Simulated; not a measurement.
# BrF₂HSi with the probe F-: a probe moved round a molecule

Method: RHF/def2-SVPD; program: unnamed code.

## 1. Where the work starts

SMILES `F[SiH](F)Br`, 5 atoms, charge 0, spin multiplicity 1.

Atoms are counted from 1 here; the program's logs count them from 0.

Bond lengths: F1–Si2 1.634 Å, Si2–F3 1.634 Å, Si2–Br4 2.206 Å, Si2–H5 1.483 Å. Angles: F1–Si2–F3 107.2°, F1–Si2–Br4 108.9°, F1–Si2–H5 109.4°, F3–Si2–Br4 108.9°, F3–Si2–H5 109.4°, Br4–Si2–H5 112.8°.

Geometry (Å):

```xyz
5

F    -0.2344   -0.4162    1.5738
Si    0.1276   -0.0078    0.0336
F     0.2153    1.6228   -0.0270
Br   -1.5018   -0.6870   -1.2893
H     1.4432   -0.5855   -0.3326
```

This geometry comes from a loose relaxation at PBE in a small basis, which is not shown.

## 4. Plan of the scan

The probe is moved over the molecule's main plane (x and y are the axes of that plane, centred on the molecule).

First coordinate, x of the probe's F atom: 13 values from −4.8 Å. Second coordinate, y of the probe's F atom: 11 values from −4.0 Å.

Nothing else is relaxed (molecule and probe rigid). Energies count from molecule and probe far apart, each relaxed in its own basis (no counterpoise correction). Points are written as (first, second).

The probe F- moves over a plane: the molecule's main plane. The molecule is turned into the frame of its main axes, as the inputs below show.

(The set-up runs are not shown.)

## 5. The run at (−4.0 Å, −2.4 Å)

File input.yaml:

```yaml
crystal:
  periodic: [false, false, false]
  atoms:
    - { symbol: F, position_ang: [0.883459, -1.278577, 0.173039] }
    - { symbol: Si, position_ang: [0.175164, 0.0, -0.461853] }
    - { symbol: F, position_ang: [0.883458, 1.278577, 0.173039] }
    - { symbol: Br, position_ang: [-1.942081, 0.0, 0.115775] }
    - { symbol: H, position_ang: [0.349261, 0.0, -1.906818] }
    - { symbol: F, position_ang: [-4.0, -2.4, 0.0] }
total_charge: -1
basis:
  gaussian: { orbitals: def2-SVPD }
hamiltonian:
  xc: hf
output:
  forces: true
```

Run with:

```console
dft run input.yaml --threads 1 --pin off --max-ram 2560MiB --backend cpu --events-out ev --progress --plain --runs-dir out
```

Q: Estimate wall time and peak memory on 1 thread of Intel Xeon Platinum 8488C (Sapphire Rapids), shared host.

About 3.8 s, with a peak of 0.34 GiB.
